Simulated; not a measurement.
# LaFeAsO: the cost of one run

Program: an electronic-structure code. Level of theory: DFT PBE, scalar-relativistic, plane waves, PAW. These are calculated values, not measurements.

**1. Starting point**

Symmetry: P4/nmm, No. 129, tetragonal system. The conventional cell has a = 4.045 Å, b = 4.045 Å, c = 8.653 Å, α = 90.00°, β = 90.00°, γ = 90.00°. La (site symmetry 4mm) is surrounded by 4 O at 2.37 Å. Around Fe (site symmetry -4m2) lie 4 As at 2.36 Å. As (site symmetry 4mm) has 4 Fe at 2.36 Å as nearest neighbours. O (site symmetry -4m2) is surrounded by 4 La at 2.37 Å.

As a file:

```
CELL_PARAMETERS angstrom
4.04528 0.00000 0.00000
0.00000 4.04528 0.00000
0.00000 0.00000 8.65297
ATOMIC_POSITIONS crystal
La 0.50000 0.00000 0.14331
La 0.00000 0.50000 0.85669
Fe 0.00000 0.00000 0.50000
Fe 0.50000 0.50000 0.50000
As 0.50000 0.00000 0.64134
As 0.00000 0.50000 0.35866
O 0.00000 0.00000 0.00000
O 0.50000 0.50000 0.00000
```

Starting moments: Fe 1.66, -1.66 μB.

**2. The electronic structure**

input.yaml

```yaml
crystal:
  lattice:
    - [4.0452765546, 0.0, 0.0]
    - [0.0, 4.0452765546, 0.0]
    - [0.0, 0.0, 8.6529672811]
  atoms:
    - { symbol: La, position: [0.5, 0.0, 0.143312513] }
    - { symbol: La, position: [0.0, 0.5, 0.856687487] }
    - { symbol: Fe, position: [0.0, 0.0, 0.5], spin: 1.66 }
    - { symbol: Fe, position: [0.5, 0.5, 0.5], spin: -1.66 }
    - { symbol: As, position: [0.5, 0.0, 0.6413418182] }
    - { symbol: As, position: [0.0, 0.5, 0.3586581818] }
    - { symbol: O, position: [0.0, 0.0, 0.0] }
    - { symbol: O, position: [0.5, 0.5, 0.0] }
basis:
  ecutwfc: 420
  ecutrho_ratio: 4
kpoints:
  mp_grid: { grid: [8, 8, 4] }
  band_path:
    path:
      - [[0.0, 0.0, 0.0], [0.0, 0.5, 0.0], [0.5, 0.5, 0.0], [0.0, 0.0, 0.0], [0.0, 0.0, 0.5], [0.0, 0.5, 0.5], [0.5, 0.5, 0.5], [0.0, 0.0, 0.5]]
      - [[0.0, 0.5, 0.0], [0.0, 0.5, 0.5]]
      - [[0.5, 0.5, 0.0], [0.5, 0.5, 0.5]]
    npoints: 14
hamiltonian:
  xc: pbe
scf:
  occupations: { method: gaussian, width: 0.05 }
  lower_state_search: "off"
  n_extra_bands: 33
output:
  forces: true
  stress: true
  eigenvalues: true
  populations: true
  hubbard: { sites: [{ species: La, l: f }] }
  dos: { projected: true, de: 0.02, nscf_kmesh: { grid: [12, 12, 6] } }
  bader: true
magnetization:
  spin_polarized: true
checkpoint:
  read: start.run
  write: ck
  compress: false
  write_wavefunctions: false
  write_every: 100000
```

start.run is the folder with the converged state of an earlier run on this cell.

The run is started by

```
> dft run input.yaml --threads 2 --pin off --max-ram 5120MiB --backend cpu --events-out ev --progress --plain --runs-dir out
```

What time and memory should one allow on 2 threads of AMD EPYC 7R43 (Zen 3), shared host?

About 5.3 min, with a peak of 1.8 GiB.
